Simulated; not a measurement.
**NbAgCl3: one candidate structure**

Aim: relax NbAgCl3 from this start, tetragonal perovskite type (P4mm, No. 99), and see where it ends.

Method: DFT PBE, scalar-relativistic, plane waves, PAW.

1 further run of the same task is left out (set aside as unsound or not needed).

### Step 1. The starting structure

It takes space group P4mm (No. 99, tetragonal). Conventional cell: a = 4.579 Å, b = 4.579 Å, c = 4.636 Å, α = 90.00°, β = 90.00°, γ = 90.00°. Around Nb (site symmetry 4mm) lie 6 Cl at 2.13 to 2.50 Å. Around Ag (site symmetry 4mm) lie 12 Cl at 3.21 to 3.31 Å. Cl (site symmetry 4mm) is surrounded by 2 Nb at 2.13 to 2.50 Å. Cl (site symmetry 2mm) has 2 Nb at 2.29 Å and 4 Ag at 3.21 to 3.31 Å as nearest neighbours.

Coordinates:

```
Nb Ag Cl
1.0
     4.57904    0.00000    0.00000
     0.00000    4.57904    0.00000
     0.00000    0.00000    4.63642
Nb Ag Cl
1 1 3
Direct
  0.50000 0.50000 0.51500
  0.00000 0.00000 0.00000
  0.50000 0.50000 0.97500
  0.00000 0.50000 0.48500
  0.50000 0.00000 0.48500
```

### Step 2. Probe: one point at the start

input.yaml

```yaml
crystal:
  lattice:
    - [4.5790417125, 0.0, 0.0]
    - [0.0, 4.5790417125, 0.0]
    - [0.0, 0.0, 4.6364231876]
  atoms:
    - { symbol: Nb, position: [0.5, 0.5, 0.515] }
    - { symbol: Ag, position: [0.0, 0.0, 0.0] }
    - { symbol: Cl, position: [0.5, 0.5, 0.975] }
    - { symbol: Cl, position: [0.0, 0.5, 0.485] }
    - { symbol: Cl, position: [0.5, 0.0, 0.485] }
basis:
  ecutwfc: 420
kpoints:
  mp_grid: { grid: [4, 4, 4] }
hamiltonian:
  xc: pbe
scf:
  occupations: { method: gaussian, width: 0.1 }
  lower_state_search: "off"
output:
  forces: true
  stress: true
  eigenvalues: true
```

Command:

```sh
dft run input.yaml --threads 1 --pin off --max-ram 2560MiB --backend cpu --events-out ev --progress --plain --runs-dir out
```

What it wrote, cut to the lines that bear on the results:

```text
Warning: RAYON_NUM_THREADS=1 ignored (pool sized by the plan → 1); use --threads N
[...]
Pseudopotentials: kind: paw
Pseudopotential: Nb, paw, valence charge 13, recommended cutoff 420 eV (normal), Nb.paw
Pseudopotential: Ag, paw, valence charge 19, recommended cutoff 420 eV (normal), Ag.paw
Pseudopotential: Cl, paw, valence charge 7, recommended cutoff 420 eV (normal), Cl.paw
Functional definition: PBE
[...]
Crystal: 5 atoms, lattice volume = 97.215 Å³
Basis set: ecut = 420 eV, 1895 PW (Γ), exchange–correlation on 64×64×64 points (8 copies of the dense FFT grid, shifted against one another)
Bands: 32, of which v1, the nominal top of the filled ones, is band 27 counted from 1 (26 counted from 0)
Symmetry: 8 space group operations
[...]
SCF converged after 7 iterations
Free energy (F): -15381.848659 eV
[...]
E sigma→0 (E₀):  -15381.843756 eV
Entropy (-TS):   -0.009805 eV (-1.961 meV/atom)
Fermi energy:    11.018881 eV
[...]
--- Forces (eV/Å), atoms counted from 1 ---
  atom   1  Nb     0.00000000     0.00000000    -4.20151998
  atom   2  Ag     0.00000000     0.00000000     0.02818950
  atom   3  Cl     0.00000000     0.00000000     4.37597541
  atom   4  Cl     0.00000000     0.00000000    -0.10132222
  atom   5  Cl     0.00000000     0.00000000    -0.10132222
[...]
--- Stress (GPa, compression-positive) ---
       18.044957       0.000000      -0.000000
        0.000000      18.044957       0.000000
       -0.000000       0.000000      21.706595
  P = ⅓ Tr σ = 19.2655 GPa (192.655 kbar)
--- Band table (eV; the first three rows and the last of 18) ---
[...]
```

Wall time 5.3 s (1 thread of Intel Xeon Platinum 8259CL at 2.50GHz (Skylake/Cascade Lake), shared host); peak memory 0.4 GiB.

Read-out: pressure 19.3 GPa, largest force 4.38 eV/Å, gap on this mesh none (metal). With stress or forces this large, a rough relaxation on a coarse mesh goes ahead of the careful one.

### Step 3. A loose first relaxation

input.yaml: that of step 2 with these lines changed.

```diff
@@ -24 +24,6 @@
   eigenvalues: true
+relax:
+  adjacent_minimum: "off"
+  f_tol: 0.04
+  max_steps: 70
+  cell: { stress_tol: 0.4 }
```

Command:

```sh
dft run input.yaml --threads 1 --pin off --max-ram 2560MiB --backend cpu --events-out ev --progress --plain --runs-dir out
```

What it wrote:

```text
Warning: RAYON_NUM_THREADS=1 ignored (pool sized by the plan → 1); use --threads N
Engine: dft, x86_64-unknown-linux-gnu
[... 5 set-up lines as earlier in the session ...]
  parameter kappa = 0.804
  parameter beta = 0.06672455060314922
  exchange = pbe_x(kappa = kappa, mu = beta*pi^2/3)
  correlation = pbe_c(beta = beta)
Crystal: 5 atoms, lattice volume = 97.215 Å³
Basis set: ecut = 420 eV, 1895 PW (Γ), exchange–correlation on 64×64×64 points (8 copies of the dense FFT grid, shifted against one another)
Bands: 32, of which v1, the nominal top of the filled ones, is band 27 counted from 1 (26 counted from 0)
[... 1 set-up line as earlier in the session ...]
Space group: P4mm (ITA 99), of the structure as read, at distance tolerance 4.6e-5 Å
k-points: 18 of 64 (time reversal used)
Non-local potential: Nb, projectors of the file, l = 0: 3, l = 1: 2, l = 2: 2, l = 3: 1
Non-local potential: Ag, projectors of the file, l = 0: 3, l = 1: 2, l = 2: 2, l = 3: 1
Non-local potential: Cl, projectors of the file, l = 0: 2, l = 1: 2, l = 2: 2
PAW form: soft (Blöchl's): semilocal exchange-correlation on the pseudo side does not see the compensation charge
PAW one-centre angular grid: Nb, 590 points (default); XC on 64 Gauss nodes
PAW one-centre angular grid: Ag, 590 points (default); XC on 64 Gauss nodes
PAW one-centre angular grid: Cl, 110 points (default); XC on 64 Gauss nodes
Initial density: superposition of atomic densities (neutral atoms: chi_scale 0, normalization atom), corrected by the library's trained network
Initial wavefunctions: pseudopotential atomic-orbital guess
Functional: x = pbe(κ = 0.804, μ = 0.2195149727645171), c = pbe(β = 0.06672455060314922)
SCF iter   1: F=—  HF=-15381.853720 eV  |F-HF|=—  |Δ(HF+E_count)|=         —  Δρ=3.91e-3  dr2=2.85e-2  ethr=1.77e-3  ⟨swp⟩=5.8  Hψ=2345  notcnv=0
preconditioner: auto → Kerker (q_TF=auto, 2.466 Å⁻¹)  [metal: Δε(μ)=0.108 eV  Ē_g=9.229 eV  σ=0.100 eV  W_gap=0.49  n_scr=26 (ndim 8)  ℏωp=22.9 eV  f_vac=0.008  D(μ)=1.67/eV (n_scr^D=6)]
SCF iter   2: F=—  HF=-15381.848799 eV  |F-HF|=—  |Δ(HF+E_count)|=   4.92e-3  Δρ=1.56e-3  dr2=3.17e-3  ethr=5.39e-5  ⟨swp⟩=2.2  Hψ=1001  notcnv=0
SCF iter   3: F=—  HF=-15381.848322 eV  |F-HF|=—  |Δ(HF+E_count)|=   4.77e-4  Δρ=6.37e-4  dr2=5.97e-4  ethr=5.99e-6  ⟨swp⟩=1.4  Hψ=562  notcnv=0
SCF iter   4: F=—  HF=-15381.848283 eV  |F-HF|=—  |Δ(HF+E_count)|=   3.88e-5  Δρ=1.50e-4  dr2=3.14e-5  ethr=1.13e-6  ⟨swp⟩=2.9  Hψ=1031  notcnv=0
SCF iter   5: F=—  HF=-15381.848658 eV  |F-HF|=—  |Δ(HF+E_count)|=   3.75e-4  Δρ=7.17e-5  dr2=4.76e-6  ethr=5.93e-8  ⟨swp⟩=2.1  Hψ=838  notcnv=0
SCF iter   6: F=—  HF=-15381.848658 eV  |F-HF|=—  |Δ(HF+E_count)|=   5.77e-7  Δρ=1.83e-5  dr2=5.09e-7  ethr=8.99e-9  ⟨swp⟩=2.0  Hψ=991  notcnv=0
SCF iter   7: F=-15381.848659 eV  HF=-15381.848659 eV  |F-HF|=2.54e-8  |Δ(HF+E_count)|=   3.93e-7  Δρ=5.12e-6  dr2=3.11e-8  ethr=1.89e-10  ⟨swp⟩=8.0  Hψ=2426  notcnv=0
SCF 1 converged in 7 iterations: F = -15381.848659 eV  dr2 = 3.11e-8
relax step   1: F+E_penalty+E_count = -15381.84865866 eV  Δ(F+E_penalty+E_count) = +0.000e0 eV  max|allowed force component| = 4.376e0 eV/Å  Δτ_max = 0.0000 Å  P = +19.266 GPa  Ω = 97.215 Å³  (7 SCF iters, dr2 threshold 1.00e-7 eV, accepted)
Crystal: 5 atoms, lattice volume = 111.987 Å³
Basis set: ecut = 420 eV, 2141 PW (Γ), exchange–correlation on 64×64×64 points (8 copies of the dense FFT grid, shifted against one another)
Initial density: handed on by an earlier stage of this run
Initial wavefunctions: those handed on with the density
iter 1 solved again at ethr=6.82e-4 eV; its pass at ethr=3.10e-3 eV (dr2=3.61e-1 eV) is discarded
SCF iter   1: F=—  HF=-15383.146251 eV  |F-HF|=—  |Δ(HF+E_count)|=         —  Δρ=1.21e-2  dr2=3.61e-1  ethr=6.82e-4  ⟨swp⟩=1.0  Hψ=2855  notcnv=0
preconditioner: auto → LDOS  [insulator: Δε(μ)=0.235 eV  Ē_g=8.576 eV  σ=0.100 eV  W_gap=0.75  n_scr=26 (ndim 8)  ℏωp=21.3 eV  f_vac=0.027  D(μ)=1.56/eV (n_scr^D=6)  ε∞_Penn≈7.2  β→1.0]
SCF iter   2: F=—  HF=-15383.101053 eV  |F-HF|=—  |Δ(HF+E_count)|=   4.52e-2  Δρ=8.18e-3  dr2=1.46e-1  ethr=6.82e-4  ⟨swp⟩=3.0  Hψ=1112  notcnv=0
SCF iter   3: F=—  HF=-15383.073597 eV  |F-HF|=—  |Δ(HF+E_count)|=   2.75e-2  Δρ=2.13e-3  dr2=6.51e-3  ethr=2.76e-4  ⟨swp⟩=2.0  Hψ=1069  notcnv=0  defer=8
SCF iter   4: F=—  HF=-15383.071807 eV  |F-HF|=—  |Δ(HF+E_count)|=   1.79e-3  Δρ=6.85e-4  dr2=4.84e-4  ethr=1.23e-5  ⟨swp⟩=2.0  Hψ=1007  notcnv=0  defer=8
SCF iter   5: F=—  HF=-15383.072335 eV  |F-HF|=—  |Δ(HF+E_count)|=   5.28e-4  Δρ=2.65e-4  dr2=1.11e-4  ethr=9.13e-7  ⟨swp⟩=2.1  Hψ=1027  notcnv=0  defer=8
SCF iter   6: F=—  HF=-15383.072333 eV  |F-HF|=—  |Δ(HF+E_count)|=   2.58e-6  Δρ=6.88e-5  dr2=7.63e-6  ethr=2.10e-7  ⟨swp⟩=2.0  Hψ=808  notcnv=0  defer=8
SCF iter   7: F=-15383.072336 eV  HF=-15383.072336 eV  |F-HF|=1.09e-7  |Δ(HF+E_count)|=   3.13e-6  Δρ=1.59e-5  dr2=2.78e-7  ethr=9.43e-10  ⟨swp⟩=5.2  Hψ=2489  notcnv=0
SCF 2 converged in 7 iterations: F = -15383.072336 eV  dr2 = 2.78e-7
relax step   2: F+E_penalty+E_count = -15383.07233583 eV  Δ(F+E_penalty+E_count) = -1.224e0 eV  max|allowed force component| = 8.107e-1 eV/Å  Δτ_max = 0.0660 Å  P = +3.737 GPa  Ω = 111.987 Å³  energy of the carried Pulay correction = -1.978e-3 eV  (7 SCF iters, dr2 threshold 5.00e-7 eV, accepted)
Crystal: 5 atoms, lattice volume = 116.531 Å³
Basis set: ecut = 420 eV, 2301 PW (Γ), exchange–correlation on 64×64×64 points (8 copies of the dense FFT grid, shifted against one another)
iter 1 solved again at ethr=5.50e-5 eV; its pass at ethr=3.10e-3 eV (dr2=2.91e-2 eV) is discarded
SCF iter   1: F=—  HF=-15383.165417 eV  |F-HF|=—  |Δ(HF+E_count)|=         —  Δρ=4.13e-3  dr2=2.92e-2  ethr=5.50e-5  ⟨swp⟩=1.2  Hψ=2644  notcnv=0
preconditioner: auto → LDOS  [metal: Δε(μ)=0.078 eV  Ē_g=8.313 eV  σ=0.100 eV  W_gap=0.42  n_scr=26 (ndim 8)  ℏωp=20.9 eV  f_vac=0.026  D(μ)=3.41/eV (n_scr^D=26)  β→1.0]
SCF iter   2: F=—  HF=-15383.162944 eV  |F-HF|=—  |Δ(HF+E_count)|=   2.47e-3  Δρ=3.06e-3  dr2=1.70e-2  ethr=5.50e-5  ⟨swp⟩=2.2  Hψ=1020  notcnv=0
SCF iter   3: F=—  HF=-15383.158424 eV  |F-HF|=—  |Δ(HF+E_count)|=   4.52e-3  Δρ=6.62e-4  dr2=8.15e-4  ethr=3.21e-5  ⟨swp⟩=2.0  Hψ=895  notcnv=0
SCF iter   4: F=—  HF=-15383.158232 eV  |F-HF|=—  |Δ(HF+E_count)|=   1.92e-4  Δρ=3.04e-4  dr2=1.07e-4  ethr=1.54e-6  ⟨swp⟩=2.1  Hψ=960  notcnv=0
SCF iter   5: F=—  HF=-15383.158530 eV  |F-HF|=—  |Δ(HF+E_count)|=   2.98e-4  Δρ=1.43e-4  dr2=2.66e-5  ethr=2.02e-7  ⟨swp⟩=2.0  Hψ=1055  notcnv=0
SCF iter   6: F=—  HF=-15383.158527 eV  |F-HF|=—  |Δ(HF+E_count)|=   3.01e-6  Δρ=3.10e-5  dr2=9.97e-7  ethr=5.02e-8  ⟨swp⟩=2.1  Hψ=789  notcnv=0
SCF iter   7: F=-15383.158527 eV  HF=-15383.158527 eV  |F-HF|=1.81e-8  |Δ(HF+E_count)|=   4.06e-7  Δρ=7.94e-6  dr2=6.05e-8  ethr=9.43e-10  ⟨swp⟩=5.1  Hψ=2260  notcnv=0
the search or the solves at the SCF's close seem to have found levels that the self-consistency loop had missed (the run counts 1). By its estimate they hold under 1e-12 electrons; where the run keeps them, the occupations were computed again with them
SCF 3 converged in 7 iterations: F = -15383.158527 eV  dr2 = 6.05e-8
relax step   3: F+E_penalty+E_count = -15383.15852708 eV  Δ(F+E_penalty+E_count) = -8.619e-2 eV  max|allowed force component| = 4.144e-1 eV/Å  Δτ_max = 0.0386 Å  P = +1.083 GPa  Ω = 116.531 Å³  energy of the carried Pulay correction = -2.532e-3 eV  (7 SCF iters, dr2 threshold 5.00e-7 eV, accepted)
[... from here on, the SCF cycles and remarks between the steps are left out ...]
relax step   4: F+E_penalty+E_count = -15383.17308188 eV  Δ(F+E_penalty+E_count) = -1.455e-2 eV  max|allowed force component| = 1.339e-1 eV/Å  Δτ_max = 0.0164 Å  P = +0.054 GPa  Ω = 118.574 Å³  energy of the carried Pulay correction = -2.774e-3 eV  (6 SCF iters, dr2 threshold 5.00e-7 eV, accepted)
relax step   5: F+E_penalty+E_count = -15383.17396772 eV  Δ(F+E_penalty+E_count) = -8.858e-4 eV  max|allowed force component| = 3.460e-2 eV/Å  Δτ_max = 0.0110 Å  P = -0.048 GPa  Ω = 118.788 Å³  energy of the carried Pulay correction = -2.799e-3 eV  (5 SCF iters, dr2 threshold 5.00e-7 eV, accepted)
relax step   6: F+E_penalty+E_count = -15383.17407613 eV  Δ(F+E_penalty+E_count) = -1.084e-4 eV  max|allowed force component| = 5.991e-3 eV/Å  Δτ_max = 0.0019 Å  P = -0.014 GPa  Ω = 118.715 Å³  energy of the carried Pulay correction = -2.790e-3 eV  (6 SCF iters, accepted)
relax step   7: F+E_penalty+E_count = -15383.17409503 eV  Δ(F+E_penalty+E_count) = -1.890e-5 eV  max|allowed force component| = 5.668e-3 eV/Å  Δτ_max = 0.0019 Å  P = +0.002 GPa  Ω = 118.681 Å³  energy of the carried Pulay correction = -2.787e-3 eV  (6 SCF iters, accepted)
relax step   8: F+E_penalty+E_count = -15383.17413687 eV  Δ(F+E_penalty+E_count) = -4.184e-5 eV  max|allowed force component| = 5.936e-3 eV/Å  Δτ_max = 0.0053 Å  P = +0.015 GPa  Ω = 118.657 Å³  energy of the carried Pulay correction = -2.784e-3 eV  (6 SCF iters, accepted)
relax step   9: F+E_penalty+E_count = -15383.17485095 eV  Δ(F+E_penalty+E_count) = -7.141e-4 eV  max|allowed force component| = 1.851e-2 eV/Å  Δτ_max = 0.1375 Å  P = +0.301 GPa  Ω = 118.327 Å³  energy of the carried Pulay correction = -2.745e-3 eV  (9 SCF iters, accepted)
relax step  10: F+E_penalty+E_count = -15383.17555311 eV  Δ(F+E_penalty+E_count) = -7.022e-4 eV  max|allowed force component| = 1.851e-2 eV/Å  Δτ_max = 0.0905 Å  P = +0.444 GPa  Ω = 118.359 Å³  energy of the carried Pulay correction = -2.749e-3 eV  (7 SCF iters, dr2 threshold 5.00e-7 eV, accepted)
relax step  11: F+E_penalty+E_count = -15383.17769076 eV  Δ(F+E_penalty+E_count) = -2.138e-3 eV  max|allowed force component| = 1.689e-2 eV/Å  Δτ_max = 0.1945 Å  P = +0.647 GPa  Ω = 119.039 Å³  energy of the carried Pulay correction = -2.828e-3 eV  (8 SCF iters, dr2 threshold 5.00e-7 eV, accepted)
relax step  12: F+E_penalty+E_count = -15383.18448331 eV  Δ(F+E_penalty+E_count) = -6.793e-3 eV  max|allowed force component| = 9.709e-3 eV/Å  Δτ_max = 0.0562 Å  P = +0.020 GPa  Ω = 120.777 Å³  energy of the carried Pulay correction = -3.029e-3 eV  (6 SCF iters, dr2 threshold 5.00e-7 eV, accepted)
Basis set: ecut = 420 eV, 2365 PW (Γ), exchange–correlation on 72×72×72 points (8 copies of the dense FFT grid, shifted against one another)
Initial wavefunctions: pseudopotential atomic-orbital guess (no wavefunctions were taken with the density)
iter 1 solved again at ethr=5.39e-7 eV; its pass at ethr=3.10e-3 eV (dr2=2.86e-4 eV) is discarded
SCF iter   1: F=—  HF=-15383.186199 eV  |F-HF|=—  |Δ(HF+E_count)|=         —  Δρ=3.77e-4  dr2=1.13e-5  ethr=5.39e-7  ⟨swp⟩=3.0  Hψ=3687  notcnv=0
preconditioner: auto → LDOS  [insulator: Δε(μ)=0.135 eV  Ē_g=8.313 eV  σ=0.100 eV  W_gap=0.63  n_scr=26 (ndim 8)  ℏωp=20.6 eV  f_vac=0.073  D(μ)=3.75/eV (n_scr^D=26)  ε∞_Penn≈7.1  β→1.0]
SCF iter   2: F=—  HF=-15383.188283 eV  |F-HF|=—  |Δ(HF+E_count)|=   2.08e-3  Δρ=1.97e-5  dr2=4.60e-7  ethr=2.13e-8  ⟨swp⟩=2.0  Hψ=940  notcnv=0
SCF iter   3: F=—  HF=-15383.188279 eV  |F-HF|=—  |Δ(HF+E_count)|=   3.74e-6  Δρ=7.77e-6  dr2=7.88e-8  ethr=8.68e-10  ⟨swp⟩=2.0  Hψ=908  notcnv=0
SCF iter   4: F=—  HF=-15383.188279 eV  |F-HF|=—  |Δ(HF+E_count)|=   4.56e-9  Δρ=3.70e-6  dr2=1.67e-8  ethr=1.49e-10  ⟨swp⟩=2.0  Hψ=1011  notcnv=0
SCF iter   5: F=—  HF=-15383.188279 eV  |F-HF|=—  |Δ(HF+E_count)|=   1.43e-9  Δρ=2.09e-6  dr2=5.35e-9  ethr=3.15e-11  ⟨swp⟩=2.1  Hψ=1048  notcnv=0
SCF iter   6: F=-15383.188279 eV  HF=-15383.188279 eV  |F-HF|=4.22e-10  |Δ(HF+E_count)|=  5.68e-10  Δρ=6.63e-7  dr2=6.35e-10  ethr=6.04e-12  ⟨swp⟩=4.2  Hψ=1920  notcnv=0
SCF 13 converged in 6 iterations: F = -15383.188279 eV  dr2 = 6.35e-10
relax step  13: F+E_penalty+E_count = -15383.18827911 eV  Δ(F+E_penalty+E_count) = -3.796e-3 eV  max|allowed force component| = 9.729e-3 eV/Å  Δτ_max = 0.0000 Å  P = +0.066 GPa  Ω = 120.777 Å³  stress off target by 8.65e-2 GPa  SCF on the basis re-selected at this cell (its energy is not comparable with the rows above)  (6 SCF iters)
basis re-selected at this cell: Δ(F+E_penalty+E_count) = -3.796e-3 eV, ΔP = +0.046 GPa vs the last step (what re-selecting the basis moved, of the pressure what is left beyond the Pulay correction that the steps carried, after the strain that the cell walked since its last selection, with what the two solves' SCF thresholds leave and, on support functions, any second-order correction that the steps lacked; it is no measure of the basis error at this ecutwfc). The dense FFT grid was sized anew with the basis: this SCF ran on 36×36×36 points, the steps before it on 32×32×32, so part of this shift can come from that change (see relax.cell in the input reference). This SCF's stress stands 8.65e-2 GPa from its target on what of the cell is left free (relax.cell.stress_tol is 4.00e-1 GPa) and its largest allowed force component is 9.73e-3 eV/Å (relax.f_tol is 4.00e-2 eV/Å): within both
SCF converged after 6 iterations
Free energy (F): -15383.188279 eV
Harris-Foulkes:  -15383.188279 eV  (|F-HF|=4.22e-10)
Internal energy: -15383.169558 eV  (E = F + TS)
E sigma→0 (E₀):  -15383.178918 eV
Entropy (-TS):   -0.018721 eV (-3.744 meV/atom)
Fermi energy:    8.147460 eV
--- Per-component energies (eV) ---
  E_band       = -631.191385
  E_kinetic    = 1405.205504
  E_local      = -5294.898173  (includes V_loc(G=0)·N_el)
  E_nonlocal   = 290.946617
  E_hartree    = 2145.551103
  E_xc         = -677.075373
  E_vxc        = -807.628745  (∫ρ·V_xc dr)
  E_paw        = -8957.562979  (= ΣΔE_a)
  E_vpaw       = -515.919141  (= ΣTr[D̂ρ^β])
  E_aug_tail   = 0.000598  (compensation charges beyond the density's cutoff)
  E_ewald      = -4295.336855
  E_smearing   = -0.018721  (= −TS)
  E_closure    = -0.000000  (closes the sum)
  Σ components = -15383.188279   (vs F -15383.188279, Δ=0.00e0)
--- Forces (eV/Å), atoms counted from 1 ---
  atom   1  Nb     0.00000000     0.00000000     0.00225975
  atom   2  Ag    -0.00000000     0.00000000     0.00635445
  atom   3  Cl     0.00000000     0.00000000     0.00972676
  atom   4  Cl    -0.00000000     0.00000000    -0.00917511
  atom   5  Cl     0.00000000    -0.00000000    -0.00917511
  max |Σ_I F_I| component: 9.25e-6 eV/Å
--- Stress (GPa, compression-positive) ---
        0.086498       0.000000       0.000000
        0.000000       0.086498       0.000000
        0.000000       0.000000       0.025815
  P = ⅓ Tr σ = 0.0663 GPa (0.663 kbar)
--- Band table (eV; the first three rows and the last of 18) ---
  k-point 0: bands = ["-83.3851", "-47.9662", "-46.9222", "-46.9147", "-46.9147", "-24.1277", "-24.0806", "-24.0806", "-9.4691", "-8.8805", "-8.7719", "1.7597", "1.7597", "1.8460", "3.1892", "3.1984", "3.1984", "3.6931", "3.8397", "3.8397", "4.0774", "4.2523", "4.5639", "4.5924", "4.5924", "6.9789", "6.9789", "7.0445", "7.3102", "8.4892", "8.4976", "11.8298"]
  k-point 1: bands = ["-83.3851", "-47.9661", "-46.9222", "-46.9147", "-46.9147", "-24.1365", "-24.0804", "-24.0804", "-9.3811", "-8.8762", "-8.6992", "1.3791", "1.8290", "1.8290", "2.9305", "3.0466", "3.0794", "3.0794", "3.5036", "3.5036", "4.0861", "4.2107", "4.6506", "4.6619", "4.6619", "7.0454", "7.7634", "7.7634", "7.9449", "8.4916", "9.4431", "11.7877"]
  k-point 2: bands = ["-83.3851", "-47.9660", "-46.9223", "-46.9147", "-46.9147", "-24.1453", "-24.0803", "-24.0803", "-9.3049", "-8.8720", "-8.6049", "0.8339", "1.9294", "1.9294", "2.4980", "2.8567", "2.8567", "2.9210", "3.3196", "3.3196", "4.0949", "4.2174", "4.7212", "4.7430", "4.7430", "7.0463", "8.4940", "8.5582", "8.5582", "8.8259", "9.8391", "10.7519"]
  k-point 17: bands = ["-83.3851", "-47.9657", "-46.9223", "-46.9147", "-46.9147", "-24.1446", "-24.0961", "-24.0961", "-8.7644", "-8.7644", "-8.5814", "0.1340", "1.1599", "1.1642", "1.3383", "1.6457", "1.6457", "3.6149", "3.9292", "3.9292", "4.1760", "4.1846", "4.6719", "4.6719", "4.8398", "7.8559", "9.2364", "9.2719", "9.2719", "12.7076", "12.7076", "12.8884"]
--- Relaxed structure (12 steps of the walk, 12 accepted, 1 SCFs on fresh bases) ---
  F+E_penalty+E_count = -15383.18827911 eV   max|allowed force component| = 9.729e-3 eV/Å   (the final SCF, on the basis selected at the relaxed cell)
  cell:  # Å, volume = 120.7769 Å³
    - [4.955356365785109, 0.0, 4.5839045250929737e-32]
    - [0.0, 4.955356365785109, 0.0]
    - [4.641346937694146e-32, 0.0, 4.918516536413932]
  atoms:
    - { symbol: Nb, position: [0.5, 0.5, 0.46605834918230943] }
    - { symbol: Ag, position: [1.7665062417634384e-34, 0.0, 0.11126314387798612] }
    - { symbol: Cl, position: [0.5, 0.5, 0.963222478450418] }
    - { symbol: Cl, position: [9.253127933046587e-35, 0.5, 0.45972801424464294] }
    - { symbol: Cl, position: [0.5, 0.0, 0.45972801424464294] }
```

Wall time 90 s (1 thread of Intel Xeon Platinum 8259CL at 2.50GHz (Skylake/Cascade Lake), shared host); peak memory 0.44 GiB.

Step by step:

| step | E - E(step 1) (eV/cell) | largest force component (eV/Å) | pressure (GPa) | volume (Å³) |
| --- | --- | --- | --- | --- |
| 1 | 0.0000 | 4.3760 | 19.27 | 97.21 |
| 2 | -1.2237 | 0.8107 | 3.74 | 111.99 |
| 3 | -1.3099 | 0.4144 | 1.08 | 116.53 |
| 4 | -1.3244 | 0.1339 | 0.05 | 118.57 |
| 5 | -1.3253 | 0.0346 | -0.05 | 118.79 |
| 6 | -1.3254 | 0.0060 | -0.01 | 118.71 |
| 7 | -1.3254 | 0.0057 | 0.00 | 118.68 |
| 8 | -1.3255 | 0.0059 | 0.02 | 118.66 |
| 9 | -1.3262 | 0.0185 | 0.30 | 118.33 |
| 10 | -1.3269 | 0.0185 | 0.44 | 118.36 |
| 11 | -1.3290 | 0.0169 | 0.65 | 119.04 |
| 12 | -1.3358 | 0.0097 | 0.02 | 120.78 |
| 13 | -1.3396 | 0.0097 | 0.07 | 120.78 |

Step 1 is the start. Step 13 repeats the geometry before it on a plane-wave basis chosen anew for that cell, so its energy need not be comparable with the rows above.

|  | before | after | change |
| --- | --- | --- | --- |
| a (Å) | 4.579 | 4.955 | +8.2 % |
| b (Å) | 4.579 | 4.955 | +8.2 % |
| c (Å) | 4.636 | 4.919 | +6.1 % |
| volume (Å³/atom) | 19.44 | 24.16 | +24.2 % |
| shortest distance (Å) | 2.133 | 2.445 | +14.7 % |
| space group (0.01 Å) | P4mm | P4mm | same |

The run keeps the 8 symmetry operations of the start, so it could not have lowered the symmetry.

[end of part 1 of 2]
